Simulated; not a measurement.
Working through energies of removing a hydrogen of C3H4ClF, SMILES CC(F)=CCl

Computed with the Python package of the program (0.2.0).

Notebook, run cell by cell (the value of a cell's last expression is shown):

```python
import dft as az
from ase import Atoms
```

```python
def energy(molecule, charge=0, unpaired=0):
    calc = (
        molecule.calculation()
        .basis(gaussian="cc-pVDZ")
        .functional("B3LYP")
    )
    if charge:
        calc = calc.charge(charge)
    if unpaired:
        calc = calc.spin("collinear", total=unpaired)
    report = calc.run().report
    if report["published_state_doubts"]:
        print("  doubts:", report["published_state_doubts"])
    return report["free_energy_ev"]

def without(molecule, index):
    rest = az.Crystal.molecule()
    for i, site in enumerate(molecule.cartesian_sites):
        if i != index:
            rest = rest.atom(site.symbol, site.position_ang)
    return rest
```

```python
atoms = Atoms(["C", "C", "F", "C", "Cl", "H", "H", "H", "H"], positions=[
    [1.0068, 0.023, 0.6535],
    [-0.0558, -0.4581, -0.3269],
    [0.2015, -1.6346, -0.9393],
    [-1.1361, 0.1305, -0.6667],
    [-1.8045, 1.5966, -0.0736],
    [1.9167, 0.2236, 0.1309],
    [1.1311, -0.655, 1.4522],
    [0.7146, 1.0389, 1.0876],
    [-1.8857, -0.3111, -1.3349],
])
molecule = az.Crystal.molecule_from_ase(atoms)
```

```python
whole = energy(molecule, 0)
hydrogen = energy(az.Crystal.molecule().atom("H", (0, 0, 0)), 0, 1)
print(f"E(molecule) = {whole:.5f} eV, E(H) = {hydrogen:.5f} eV")
for index in [7, 8]:
    radical = energy(without(molecule, index), 0, 1)
    print(f"H{index}: homolysis {96.485332 * (radical + hydrogen - whole):.1f} kJ/mol")
```

    E(molecule) = -18415.52701 eV, E(H) = -13.63992 eV
    H7: homolysis 475.3 kJ/mol
    H8: homolysis 473.2 kJ/mol

Caveats:
- Total energies depend on the basis set; only differences at equal settings carry meaning.
- The geometry is a force-field or estimated start, not a minimum of this method, and the basis set is short of its limit. All parts are taken at fixed geometry, without zero-point energy.
- b3lyp holds the VWN-RPA fit, as in Gaussian; the form of ORCA and Turbomole is b3lyp5.
- It ran for 11 s on 1 thread of AMD EPYC 7B13 (Zen 3), on a shared host, peak memory 0.31 GiB.
